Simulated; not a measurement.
# C3H6Si: the cost of one run

The runs use an electronic-structure code, Gaussian basis; the settings change from run to run.

## (1) The molecule

The geometry comes from an earlier relaxation with PBE0-D4 in a triple-zeta def2 set; it is a stationary point, not always the lowest conformer.

SMILES `C#CC[SiH3]`, 10 atoms, charge 0, spin multiplicity 1.

Atoms are counted from 1 here; the program's logs count them from 0.

Bond lengths: C1–C2 1.201 Å, C1–H5 1.064 Å, C2–C3 1.445 Å, C3–Si4 1.893 Å, C3–H6 1.095 Å, C3–H7 1.095 Å, Si4–H8 1.484 Å, Si4–H9 1.484 Å, Si4–H10 1.488 Å. Angles: C2–C1–H5 179.2°, C1–C2–C3 177.4°, C2–C3–Si4 110.9°, C2–C3–H6 110.7°, C2–C3–H7 110.7°, Si4–C3–H6 108.8°, Si4–C3–H7 108.8°, H6–C3–H7 107.0°, C3–Si4–H8 109.7°, C3–Si4–H9 109.7°, C3–Si4–H10 109.1°, H8–Si4–H9 109.7°, H8–Si4–H10 109.3°, H9–Si4–H10 109.3°.

## (2) B3LYP/pcseg-2

Options: charge +1, multiplicity 2, high accuracy.

File in.yaml:

```yaml
crystal:
  periodic: [false, false, false]
  atoms:
    - {symbol: C, position_ang: [-1.355635, 1.267517, -1.466003]}
    - {symbol: C, position_ang: [-0.378055, 0.864990, -0.895475]}
    - {symbol: C, position_ang: [0.759295, 0.338127, -0.176362]}
    - {symbol: Si, position_ang: [0.228112, -1.034459, 1.013580]}
    - {symbol: H, position_ang: [-2.212501, 1.634106, -1.979293]}
    - {symbol: H, position_ang: [1.502294, -0.066537, -0.871385]}
    - {symbol: H, position_ang: [1.254200, 1.128931, 0.396837]}
    - {symbol: H, position_ang: [-0.400329, -2.141636, 0.251115]}
    - {symbol: H, position_ang: [-0.740733, -0.494312, 1.999338]}
    - {symbol: H, position_ang: [1.426352, -1.547825, 1.730647]}
basis:
  gaussian: {orbitals: pcseg-2}
total_charge: 1
magnetization: {spin_polarized: true, initial_magnetization: 1}
hamiltonian: {xc: {name: B3LYP}}
accuracy: high
```

Launch:

```
> dft run in.yaml --threads 2 --pin off --events-out ev --progress --plain --max-ram 4352MiB
```

What time and memory should one allow on 2 threads of AMD EPYC 9R14, shared host?

About 24 s, with a peak of 1.3 GiB.
